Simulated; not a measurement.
# Ge3MoRu: a trial structure relaxed, part 2 of 3

Aim: relax a trial structure of Ge3MoRu and see where it ends.

DFT PBE, scalar-relativistic, plane waves, PAW. The steps go on from the part before.

## Step 3: Coarse relaxation

input.yaml reads:

```yaml
crystal:
  lattice:
    - [4.80940188, 0.0, 0.0]
    - [-2.40470094, 4.16506421, 0.0]
    - [0.0, 0.0, 5.21945516]
  atoms:
    - { symbol: Ge, position: [0.5, 0.0, 0.0] }
    - { symbol: Ge, position: [0.0, 0.5, 0.0] }
    - { symbol: Ge, position: [0.5, 0.5, 0.0] }
    - { symbol: Mo, position: [0.0, 0.0, 0.0] }
    - { symbol: Ru, position: [0.0, 0.0, 0.5] }
basis:
  ecutwfc: 420
kpoints:
  mp_grid: { grid: [6, 6, 4] }
hamiltonian:
  xc: pbe
scf:
  occupations: { method: gaussian, width: 0.1 }
  lower_state_search: "off"
output:
  forces: true
  stress: true
  eigenvalues: true
relax:
  adjacent_minimum: "off"
  f_tol: 0.04
  max_steps: 70
  cell: { stress_tol: 0.4 }
```

Run with:

```console
dft run input.yaml --threads 1 --pin off --max-ram 2560MiB --backend cpu --events-out ev --progress --plain --runs-dir out
```

What it wrote:

```text
Warning: RAYON_NUM_THREADS=1 ignored (pool sized by the plan → 1); use --threads N
Engine: dft, aarch64-unknown-linux-gnu
Pseudopotentials: kind: paw
Pseudopotential: Ge, paw, valence charge 14, recommended cutoff 420 eV (normal), Ge.paw
Pseudopotential: Mo, paw, valence charge 14, recommended cutoff 420 eV (normal), Mo.paw
Pseudopotential: Ru, paw, valence charge 16, recommended cutoff 420 eV (normal), Ru.paw
Functional definition: PBE
  parameter kappa = 0.804
  parameter beta = 0.06672455060314922
  exchange = pbe_x(kappa = kappa, mu = beta*pi^2/3)
  correlation = pbe_c(beta = beta)
Crystal: 5 atoms, lattice volume = 104.553 Å³
Basis set: ecut = 420 eV, 2009 PW (Γ), exchange–correlation on 72×72×72 points (8 copies of the dense FFT grid, shifted against one another)
Bands: 44, of which v1, the nominal top of the filled ones, is band 36 counted from 1 (35 counted from 0)
Symmetry: 24 space group operations
Space group: P6/mmm (ITA 191), of the structure as read, at distance tolerance 4.7e-5 Å
k-points: 21 of 144
Non-local potential: Ge, projectors of the file, l = 0: 2, l = 1: 2, l = 2: 3, l = 3: 1
Non-local potential: Mo, projectors of the file, l = 0: 3, l = 1: 2, l = 2: 2, l = 3: 1
Non-local potential: Ru, projectors of the file, l = 0: 3, l = 1: 2, l = 2: 2, l = 3: 1
PAW form: soft (Blöchl's): semilocal exchange-correlation on the pseudo side does not see the compensation charge
PAW one-centre angular grid: Ge, 590 points (default); XC on 64 Gauss nodes
PAW one-centre angular grid: Mo, 590 points (default); XC on 64 Gauss nodes
PAW one-centre angular grid: Ru, 590 points (default); XC on 64 Gauss nodes
Initial density: superposition of atomic densities (neutral atoms: chi_scale 0, normalization atom), corrected by the library's trained network
Initial wavefunctions: pseudopotential atomic-orbital guess
Functional: x = pbe(κ = 0.804, μ = 0.2195149727645171), c = pbe(β = 0.06672455060314922)
SCF iter   1: F=—  HF=-23712.290238 eV  |F-HF|=—  |Δ(HF+E_count)|=         —  Δρ=1.36e-2  dr2=1.80e-1  ethr=1.77e-3  ⟨swp⟩=5.9  Hψ=3341  notcnv=0
preconditioner: auto → LDOS  [metal: Δε(μ)=0.042 eV  Ē_g=17.837 eV  σ=0.100 eV  W_gap=0.22  n_scr=22 (ndim 8)  ℏωp=27.2 eV  f_vac=0.116  D(μ)=6.07/eV (n_scr^D=58)  β→1.0]
SCF iter   2: F=—  HF=-23712.270436 eV  |F-HF|=—  |Δ(HF+E_count)|=   1.98e-2  Δρ=9.53e-3  dr2=9.35e-2  ethr=2.50e-4  ⟨swp⟩=2.0  Hψ=1942  notcnv=0  defer=18
SCF iter   3: F=—  HF=-23712.257356 eV  |F-HF|=—  |Δ(HF+E_count)|=   1.31e-2  Δρ=2.60e-3  dr2=8.49e-3  ethr=1.30e-4  ⟨swp⟩=2.0  Hψ=1167  notcnv=0  defer=18
SCF iter   4: F=—  HF=-23712.256627 eV  |F-HF|=—  |Δ(HF+E_count)|=   7.29e-4  Δρ=5.75e-4  dr2=6.14e-4  ethr=1.18e-5  ⟨swp⟩=1.7  Hψ=921  notcnv=0  defer=18
SCF iter   5: F=—  HF=-23712.256606 eV  |F-HF|=—  |Δ(HF+E_count)|=   2.08e-5  Δρ=1.41e-4  dr2=3.09e-5  ethr=8.53e-7  ⟨swp⟩=2.0  Hψ=949  notcnv=0  defer=18
SCF iter   6: F=—  HF=-23712.256684 eV  |F-HF|=—  |Δ(HF+E_count)|=   7.82e-5  Δρ=2.38e-5  dr2=1.15e-6  ethr=4.30e-8  ⟨swp⟩=2.0  Hψ=1586  notcnv=0  defer=18
SCF iter   7: F=-23712.256684 eV  HF=-23712.256684 eV  |F-HF|=5.31e-10  |Δ(HF+E_count)|=   9.00e-8  Δρ=9.48e-6  dr2=7.34e-8  ethr=1.39e-10  ⟨swp⟩=8.2  Hψ=3997  notcnv=0
SCF 1 converged in 7 iterations: F = -23712.256684 eV  dr2 = 7.34e-8
relax step   1: F+E_penalty+E_count = -23712.25668408 eV  Δ(F+E_penalty+E_count) = +0.000e0 eV  max|allowed force component| = 3.892e-30 eV/Å  Δτ_max = 0.0000 Å  P = +17.043 GPa  Ω = 104.553 Å³  (7 SCF iters, dr2 threshold 1.00e-7 eV, accepted)
Crystal: 5 atoms, lattice volume = 109.209 Å³
Basis set: ecut = 420 eV, 2159 PW (Γ), exchange–correlation on 72×72×72 points (8 copies of the dense FFT grid, shifted against one another)
Initial density: handed on by an earlier stage of this run
Initial wavefunctions: those handed on with the density
iter 1 solved again at ethr=2.17e-3 eV; its pass at ethr=3.10e-3 eV (dr2=1.56e0 eV) is discarded
SCF iter   1: F=—  HF=-23714.108759 eV  |F-HF|=—  |Δ(HF+E_count)|=         —  Δρ=2.41e-2  dr2=1.58e0  ethr=2.17e-3  ⟨swp⟩=1.0  Hψ=4927  notcnv=0
preconditioner: auto → LDOS  [insulator: Δε(μ)=0.126 eV  Ē_g=17.560 eV  σ=0.100 eV  W_gap=0.62  n_scr=28 (ndim 8)  ℏωp=26.6 eV  f_vac=0.108  D(μ)=3.48/eV (n_scr^D=20)  ε∞_Penn≈3.3  β→1.0]
SCF iter   2: F=—  HF=-23714.015399 eV  |F-HF|=—  |Δ(HF+E_count)|=   9.34e-2  Δρ=1.27e-2  dr2=2.78e-1  ethr=2.17e-3  ⟨swp⟩=2.0  Hψ=1318  notcnv=0  defer=2
SCF iter   3: F=—  HF=-23713.991757 eV  |F-HF|=—  |Δ(HF+E_count)|=   2.36e-2  Δρ=3.24e-3  dr2=1.58e-2  ethr=3.86e-4  ⟨swp⟩=2.0  Hψ=1316  notcnv=0  defer=19
SCF iter   4: F=—  HF=-23713.989965 eV  |F-HF|=—  |Δ(HF+E_count)|=   1.79e-3  Δρ=4.53e-4  dr2=3.19e-4  ethr=2.20e-5  ⟨swp⟩=2.0  Hψ=1293  notcnv=0  defer=19
SCF iter   5: F=—  HF=-23713.989950 eV  |F-HF|=—  |Δ(HF+E_count)|=   1.44e-5  Δρ=1.12e-4  dr2=5.97e-6  ethr=4.43e-7  ⟨swp⟩=2.0  Hψ=1316  notcnv=0  defer=19
SCF iter   6: F=-23713.989949 eV  HF=-23713.989949 eV  |F-HF|=2.12e-7  |Δ(HF+E_count)|=   8.82e-7  Δρ=2.26e-5  dr2=3.80e-7  ethr=6.94e-10  ⟨swp⟩=9.6  Hψ=4331  notcnv=0
SCF 2 converged in 6 iterations: F = -23713.989949 eV  dr2 = 3.80e-7
relax step   2: F+E_penalty+E_count = -23713.98994927 eV  Δ(F+E_penalty+E_count) = -1.733e0 eV  max|allowed force component| = 7.468e-30 eV/Å  Δτ_max = 0.0000 Å  P = +5.514 GPa  Ω = 109.209 Å³  energy of the carried Pulay correction = -7.346e-4 eV  (6 SCF iters, dr2 threshold 5.00e-7 eV, accepted)
Crystal: 5 atoms, lattice volume = 108.547 Å³
Basis set: ecut = 420 eV, 2109 PW (Γ), exchange–correlation on 72×72×72 points (8 copies of the dense FFT grid, shifted against one another)
iter 1 solved again at ethr=2.29e-4 eV; its pass at ethr=3.10e-3 eV (dr2=1.65e-1 eV) is discarded
SCF iter   1: F=—  HF=-23714.472293 eV  |F-HF|=—  |Δ(HF+E_count)|=         —  Δρ=9.18e-3  dr2=1.66e-1  ethr=2.29e-4  ⟨swp⟩=1.0  Hψ=4876  notcnv=0
preconditioner: auto → LDOS  [metal: Δε(μ)=0.036 eV  Ē_g=17.532 eV  σ=0.100 eV  W_gap=0.20  n_scr=26 (ndim 8)  ℏωp=26.7 eV  f_vac=0.094  D(μ)=5.28/eV (n_scr^D=46)  β→1.0]
SCF iter   2: F=—  HF=-23714.460087 eV  |F-HF|=—  |Δ(HF+E_count)|=   1.22e-2  Δρ=4.49e-3  dr2=1.53e-2  ethr=2.29e-4  ⟨swp⟩=2.0  Hψ=1194  notcnv=0
SCF iter   3: F=—  HF=-23714.457023 eV  |F-HF|=—  |Δ(HF+E_count)|=   3.06e-3  Δρ=1.64e-3  dr2=4.89e-3  ethr=2.13e-5  ⟨swp⟩=2.0  Hψ=1802  notcnv=0
SCF iter   4: F=—  HF=-23714.456597 eV  |F-HF|=—  |Δ(HF+E_count)|=   4.25e-4  Δρ=5.07e-4  dr2=4.55e-4  ethr=6.79e-6  ⟨swp⟩=1.5  Hψ=940  notcnv=0
SCF iter   5: F=—  HF=-23714.456470 eV  |F-HF|=—  |Δ(HF+E_count)|=   1.28e-4  Δρ=9.79e-5  dr2=1.42e-5  ethr=6.33e-7  ⟨swp⟩=2.0  Hψ=1299  notcnv=0
SCF iter   6: F=—  HF=-23714.456469 eV  |F-HF|=—  |Δ(HF+E_count)|=   1.16e-6  Δρ=3.43e-5  dr2=1.68e-6  ethr=1.98e-8  ⟨swp⟩=2.0  Hψ=1393  notcnv=0
SCF iter   7: F=-23714.456469 eV  HF=-23714.456469 eV  |F-HF|=1.65e-8  |Δ(HF+E_count)|=   4.75e-8  Δρ=8.31e-6  dr2=7.52e-8  ethr=6.94e-10  ⟨swp⟩=7.3  Hψ=3804  notcnv=0
SCF 3 converged in 7 iterations: F = -23714.456469 eV  dr2 = 7.52e-8
relax step   3: F+E_penalty+E_count = -23714.45646865 eV  Δ(F+E_penalty+E_count) = -4.665e-1 eV  max|allowed force component| = 1.872e-29 eV/Å  Δτ_max = 0.0000 Å  P = +5.107 GPa  Ω = 108.547 Å³  energy of the carried Pulay correction = -1.594e-4 eV  (7 SCF iters, dr2 threshold 5.00e-7 eV, accepted)
Crystal: 5 atoms, lattice volume = 113.938 Å³
Basis set: ecut = 420 eV, 2229 PW (Γ), exchange–correlation on 72×72×72 points (8 copies of the dense FFT grid, shifted against one another)
iter 1 solved again at ethr=1.38e-4 eV; its pass at ethr=3.10e-3 eV (dr2=9.96e-2 eV) is discarded
SCF iter   1: F=—  HF=-23714.608256 eV  |F-HF|=—  |Δ(HF+E_count)|=         —  Δρ=6.51e-3  dr2=1.01e-1  ethr=1.38e-4  ⟨swp⟩=1.0  Hψ=4012  notcnv=0
preconditioner: auto → LDOS  [metal: Δε(μ)=0.027 eV  Ē_g=17.289 eV  σ=0.100 eV  W_gap=0.15  n_scr=26 (ndim 8)  ℏωp=26.0 eV  f_vac=0.105  D(μ)=5.32/eV (n_scr^D=46)  β→1.0]
SCF iter   2: F=—  HF=-23714.601520 eV  |F-HF|=—  |Δ(HF+E_count)|=   6.74e-3  Δρ=3.51e-3  dr2=9.93e-3  ethr=1.38e-4  ⟨swp⟩=2.0  Hψ=1090  notcnv=0
SCF iter   3: F=—  HF=-23714.600119 eV  |F-HF|=—  |Δ(HF+E_count)|=   1.40e-3  Δρ=1.77e-3  dr2=6.64e-3  ethr=1.38e-5  ⟨swp⟩=2.0  Hψ=1682  notcnv=0
SCF iter   4: F=—  HF=-23714.599668 eV  |F-HF|=—  |Δ(HF+E_count)|=   4.51e-4  Δρ=8.28e-4  dr2=1.49e-3  ethr=9.22e-6  ⟨swp⟩=1.0  Hψ=924  notcnv=0
SCF iter   5: F=—  HF=-23714.599547 eV  |F-HF|=—  |Δ(HF+E_count)|=   1.21e-4  Δρ=1.79e-4  dr2=7.10e-5  ethr=2.07e-6  ⟨swp⟩=1.3  Hψ=932  notcnv=0
SCF iter   6: F=—  HF=-23714.599435 eV  |F-HF|=—  |Δ(HF+E_count)|=   1.13e-4  Δρ=2.08e-5  dr2=5.60e-7  ethr=9.86e-8  ⟨swp⟩=2.2  Hψ=1143  notcnv=0
SCF iter   7: F=-23714.599435 eV  HF=-23714.599435 eV  |F-HF|=2.70e-8  |Δ(HF+E_count)|=   2.08e-7  Δρ=5.71e-6  dr2=4.51e-8  ethr=6.94e-10  ⟨swp⟩=5.3  Hψ=3568  notcnv=0
SCF 4 converged in 7 iterations: F = -23714.599435 eV  dr2 = 4.51e-8
relax step   4: F+E_penalty+E_count = -23714.59943469 eV  Δ(F+E_penalty+E_count) = -1.430e-1 eV  max|allowed force component| = 7.701e-30 eV/Å  Δτ_max = 0.0000 Å  P = +0.680 GPa  Ω = 113.938 Å³  energy of the carried Pulay correction = -1.433e-3 eV  (7 SCF iters, dr2 threshold 5.00e-7 eV, accepted)
Crystal: 5 atoms, lattice volume = 115.147 Å³
Basis set: ecut = 420 eV, 2217 PW (Γ), exchange–correlation on 72×72×72 points (8 copies of the dense FFT grid, shifted against one another)
iter 1 solved again at ethr=3.38e-5 eV; its pass at ethr=3.10e-3 eV (dr2=2.43e-2 eV) is discarded
SCF iter   1: F=—  HF=-23714.611633 eV  |F-HF|=—  |Δ(HF+E_count)|=         —  Δρ=3.14e-3  dr2=2.66e-2  ethr=3.38e-5  ⟨swp⟩=2.0  Hψ=4084  notcnv=0
preconditioner: auto → LDOS  [metal: Δε(μ)=0.032 eV  Ē_g=17.203 eV  σ=0.100 eV  W_gap=0.18  n_scr=26 (ndim 8)  ℏωp=25.9 eV  f_vac=0.103  D(μ)=5.36/eV (n_scr^D=46)  β→1.0]
SCF iter   2: F=—  HF=-23714.610075 eV  |F-HF|=—  |Δ(HF+E_count)|=   1.56e-3  Δρ=1.51e-3  dr2=1.56e-3  ethr=3.38e-5  ⟨swp⟩=2.0  Hψ=977  notcnv=0
SCF iter   3: F=—  HF=-23714.609813 eV  |F-HF|=—  |Δ(HF+E_count)|=   2.62e-4  Δρ=8.44e-4  dr2=1.53e-3  ethr=2.17e-6  ⟨swp⟩=2.0  Hψ=1684  notcnv=0
SCF iter   4: F=—  HF=-23714.609714 eV  |F-HF|=—  |Δ(HF+E_count)|=   9.90e-5  Δρ=3.70e-4  dr2=3.00e-4  ethr=2.13e-6  ⟨swp⟩=1.0  Hψ=924  notcnv=0
SCF iter   5: F=—  HF=-23714.609571 eV  |F-HF|=—  |Δ(HF+E_count)|=   1.43e-4  Δρ=8.09e-5  dr2=1.46e-5  ethr=4.17e-7  ⟨swp⟩=1.0  Hψ=925  notcnv=0
SCF iter   6: F=-23714.609570 eV  HF=-23714.609571 eV  |F-HF|=1.44e-7  |Δ(HF+E_count)|=   6.24e-7  Δρ=9.75e-6  dr2=1.83e-7  ethr=6.94e-10  ⟨swp⟩=4.0  Hψ=3769  notcnv=0
SCF 5 converged in 6 iterations: F = -23714.609570 eV  dr2 = 1.83e-7
relax step   5: F+E_penalty+E_count = -23714.60957039 eV  Δ(F+E_penalty+E_count) = -1.014e-2 eV  max|allowed force component| = 7.258e-30 eV/Å  Δτ_max = 0.0000 Å  P = -0.221 GPa  Ω = 115.147 Å³  energy of the carried Pulay correction = -1.648e-3 eV  (6 SCF iters, dr2 threshold 5.00e-7 eV, accepted)
Basis set: ecut = 420 eV, 2217 PW (Γ), exchange–correlation on 72×72×64 points (8 copies of the dense FFT grid, shifted against one another)
Initial wavefunctions: pseudopotential atomic-orbital guess (no wavefunctions were taken with the density)
iter 1 solved again at ethr=1.33e-6 eV; its pass at ethr=3.10e-3 eV (dr2=9.56e-4 eV) is discarded
SCF iter   1: F=—  HF=-23714.567611 eV  |F-HF|=—  |Δ(HF+E_count)|=         —  Δρ=3.70e-3  dr2=7.12e-4  ethr=1.33e-6  ⟨swp⟩=3.0  Hψ=5197  notcnv=0
preconditioner: auto → LDOS  [metal: Δε(μ)=0.042 eV  Ē_g=17.201 eV  σ=0.100 eV  W_gap=0.23  n_scr=26 (ndim 8)  ℏωp=25.9 eV  f_vac=0.103  D(μ)=5.28/eV (n_scr^D=46)  β→1.0]
SCF iter   2: F=—  HF=-23714.625944 eV  |F-HF|=—  |Δ(HF+E_count)|=   5.83e-2  Δρ=4.09e-4  dr2=2.49e-4  ethr=9.89e-7  ⟨swp⟩=2.6  Hψ=1627  notcnv=0
SCF iter   3: F=—  HF=-23714.625811 eV  |F-HF|=—  |Δ(HF+E_count)|=   1.33e-4  Δρ=1.91e-4  dr2=4.07e-5  ethr=3.46e-7  ⟨swp⟩=2.0  Hψ=1506  notcnv=0
SCF iter   4: F=—  HF=-23714.625815 eV  |F-HF|=—  |Δ(HF+E_count)|=   3.92e-6  Δρ=9.03e-5  dr2=7.96e-6  ethr=5.65e-8  ⟨swp⟩=2.0  Hψ=1433  notcnv=0
SCF iter   5: F=—  HF=-23714.625836 eV  |F-HF|=—  |Δ(HF+E_count)|=   2.08e-5  Δρ=3.28e-5  dr2=1.73e-6  ethr=1.10e-8  ⟨swp⟩=2.3  Hψ=1496  notcnv=0
SCF iter   6: F=—  HF=-23714.625834 eV  |F-HF|=—  |Δ(HF+E_count)|=   1.80e-6  Δρ=4.67e-6  dr2=3.37e-8  ethr=2.40e-9  ⟨swp⟩=2.0  Hψ=1107  notcnv=0
SCF iter   7: F=-23714.625834 eV  HF=-23714.625834 eV  |F-HF|=8.00e-11  |Δ(HF+E_count)|=   1.03e-8  Δρ=1.01e-6  dr2=9.67e-10  ethr=4.44e-12  ⟨swp⟩=3.5  Hψ=3924  notcnv=0
SCF 6 converged in 7 iterations: F = -23714.625834 eV  dr2 = 9.67e-10
relax step   6: F+E_penalty+E_count = -23714.62583424 eV  Δ(F+E_penalty+E_count) = -1.626e-2 eV  max|allowed force component| = 8.829e-30 eV/Å  Δτ_max = 0.0000 Å  P = +0.114 GPa  Ω = 115.147 Å³  stress off target by 1.23e-1 GPa  SCF on the basis re-selected at this cell (its energy is not comparable with the rows above)  (7 SCF iters)
basis re-selected at this cell: Δ(F+E_penalty+E_count) = -1.626e-2 eV, ΔP = +0.336 GPa vs the last step (what re-selecting the basis moved, of the pressure what is left beyond the Pulay correction that the steps carried, after the strain that the cell walked since its last selection, with what the two solves' SCF thresholds leave and, on support functions, any second-order correction that the steps lacked; it is no measure of the basis error at this ecutwfc). The dense FFT grid was sized anew with the basis: this SCF ran on 36×36×32 points, the steps before it on 36×36×36, so part of this shift can come from that change (see relax.cell in the input reference). This SCF's stress stands 1.23e-1 GPa from its target on what of the cell is left free (relax.cell.stress_tol is 4.00e-1 GPa) and its largest allowed force component is 8.83e-30 eV/Å (relax.f_tol is 4.00e-2 eV/Å): within both
SCF converged after 7 iterations
Free energy (F): -23714.625834 eV
Harris-Foulkes:  -23714.625834 eV  (|F-HF|=8.00e-11)
Internal energy: -23714.599349 eV  (E = F + TS)
E sigma→0 (E₀):  -23714.612592 eV
Entropy (-TS):   -0.026485 eV (-5.297 meV/atom)
Fermi energy:    9.871534 eV
--- Per-component energies (eV) ---
  E_band       = -858.035303
  E_kinetic    = 1291.062768
  E_local      = -11395.659462  (includes V_loc(G=0)·N_el)
  E_nonlocal   = 1743.149723
  E_hartree    = 4729.123994
  E_xc         = -597.033350
  E_vxc        = -656.712148  (∫ρ·V_xc dr)
  E_paw        = -12718.915297  (= ΣΔE_a)
  E_vpaw       = -1298.127365  (= ΣTr[D̂ρ^β])
  E_aug_tail   = 0.000857  (compensation charges beyond the density's cutoff)
  E_ewald      = -6766.328582
  E_smearing   = -0.026485  (= −TS)
  E_closure    = -0.000000  (closes the sum)
  Σ components = -23714.625834   (vs F -23714.625834, Δ=0.00e0)
--- Forces (eV/Å), atoms counted from 1 ---
  atom   1  Ge     0.00000000     0.00000000     0.00000000
  atom   2  Ge     0.00000000    -0.00000000     0.00000000
  atom   3  Ge     0.00000000    -0.00000000     0.00000000
  atom   4  Mo    -0.00000000    -0.00000000     0.00000000
  atom   5  Ru     0.00000000     0.00000000     0.00000000
  max |Σ_I F_I| component: 1.90e-29 eV/Å
--- Stress (GPa, compression-positive) ---
        0.122961      -0.000000       0.000000
       -0.000000       0.122961       0.000000
        0.000000       0.000000       0.097432
  P = ⅓ Tr σ = 0.1145 GPa (1.145 kbar)
--- Band table (eV; the first three rows and the last of 21) ---
  k-point 0: bands = ["-61.9756", "-51.1345", "-32.7598", "-31.7624", "-31.7624", "-25.3299", "-25.3299", "-25.0487", "-15.0858", "-15.0180", "-15.0180", "-14.9986", "-14.9339", "-14.9253", "-14.9253", "-14.8665", "-14.8665", "-14.8592", "-14.8592", "-14.8493", "-14.8176", "-14.8176", "-14.7149", "-1.9635", "3.1967", "3.1967", "4.8846", "5.2921", "6.3269", "6.3269", "6.8735", "6.8735", "7.6956", "9.4510", "9.5599", "9.5599", "10.9848", "10.9848", "11.7394", "12.4838", "12.4838", "12.5241", "12.5241", "16.0740"]
  k-point 1: bands = ["-61.9748", "-51.1397", "-32.6840", "-31.7614", "-31.7614", "-25.3333", "-25.3333", "-25.1847", "-15.0857", "-15.0180", "-15.0180", "-14.9988", "-14.9337", "-14.9254", "-14.9254", "-14.8665", "-14.8665", "-14.8590", "-14.8590", "-14.8494", "-14.8175", "-14.8175", "-14.7149", "-1.8926", "3.2700", "3.2700", "4.9294", "6.2208", "6.4164", "6.4164", "6.6574", "7.3607", "7.3607", "9.2078", "9.2078", "10.7135", "10.9924", "10.9924", "11.2047", "11.2047", "11.7272", "12.4793", "12.4793", "15.4515"]
  k-point 2: bands = ["-61.9740", "-51.1450", "-32.6058", "-31.7604", "-31.7604", "-25.3366", "-25.3366", "-25.3222", "-15.0856", "-15.0179", "-15.0179", "-14.9989", "-14.9335", "-14.9254", "-14.9254", "-14.8666", "-14.8666", "-14.8588", "-14.8588", "-14.8494", "-14.8175", "-14.8175", "-14.7149", "-1.8185", "3.3480", "3.3480", "4.9755", "5.7651", "6.4747", "6.4747", "8.4773", "8.4773", "8.7881", "8.8728", "8.8728", "9.4801", "9.4801", "9.5074", "11.0442", "11.0442", "12.3127", "12.4247", "12.4247", "13.7989"]
  k-point 20: bands = ["-61.9740", "-51.1449", "-32.6058", "-31.7604", "-31.7604", "-25.3423", "-25.3423", "-25.3224", "-14.9886", "-14.9886", "-14.9615", "-14.9505", "-14.9505", "-14.8984", "-14.8958", "-14.8947", "-14.8836", "-14.8836", "-14.8699", "-14.8699", "-14.8289", "-14.8289", "-14.8288", "0.0309", "0.0309", "2.2456", "6.6048", "6.6048", "6.8531", "6.8531", "8.6650", "8.7168", "8.7168", "8.7258", "8.8354", "9.2472", "9.2472", "9.7591", "10.8961", "10.8961", "11.1157", "11.1157", "13.9747", "14.5692"]
--- Relaxed structure (5 steps of the walk, 5 accepted, 1 SCFs on fresh bases) ---
  F+E_penalty+E_count = -23714.62583424 eV   max|allowed force component| = 8.829e-30 eV/Å   (the final SCF, on the basis selected at the relaxed cell)
  cell:  # Å, volume = 115.1469 Å³
    - [5.325505146365054, 0.0, 0.0]
    - [-2.662752573182527, 4.612022744736902, 0.0]
    - [0.0, 0.0, 4.688135269103026]
  atoms:
    - { symbol: Ge, position: [0.5, -2.157871433897089e-35, 0.0] }
    - { symbol: Ge, position: [0.0, 0.5, 0.0] }
    - { symbol: Ge, position: [0.5, 0.5, 0.0] }
    - { symbol: Mo, position: [3.1774251045197445e-35, -1.387203064648129e-35, 0.0] }
    - { symbol: Ru, position: [-6.205852422841402e-36, 1.6954704123477124e-35, 0.5] }
```

It took 30 s on 1 thread of Arm Neoverse V2, shared host; peak memory 0.44 GiB.

Step by step:

| step | energy from step 1 (eV/cell) | largest force component (eV/Å) | pressure (GPa) | volume (Å³) |
| --- | --- | --- | --- | --- |
| 1 | 0.0000 | 0.0000 | 17.04 | 104.55 |
| 2 | -1.7333 | 0.0000 | 5.51 | 109.21 |
| 3 | -2.1998 | 0.0000 | 5.11 | 108.55 |
| 4 | -2.3428 | 0.0000 | 0.68 | 113.94 |
| 5 | -2.3529 | 0.0000 | -0.22 | 115.15 |
| 6 | -2.3691 | 0.0000 | 0.11 | 115.15 |

Step 1 is the start. Step 6 repeats the geometry before it on a plane-wave basis chosen anew for that cell, so its energy need not be comparable with the rows above.

|  | before | after | change |
| --- | --- | --- | --- |
| a (Å) | 4.809 | 5.326 | +10.7 % |
| b (Å) | 4.809 | 5.326 | +10.7 % |
| c (Å) | 5.219 | 4.688 | -10.2 % |
| volume (Å³/atom) | 20.91 | 23.03 | +10.1 % |
| shortest distance (Å) | 2.405 | 2.344 | -2.5 % |
| space group (0.01 Å) | P6/mmm | P6/mmm | same |

The run keeps the 24 symmetry operations of the start, so it could not have lowered the symmetry.

(Part 2 of 3 ends here.)
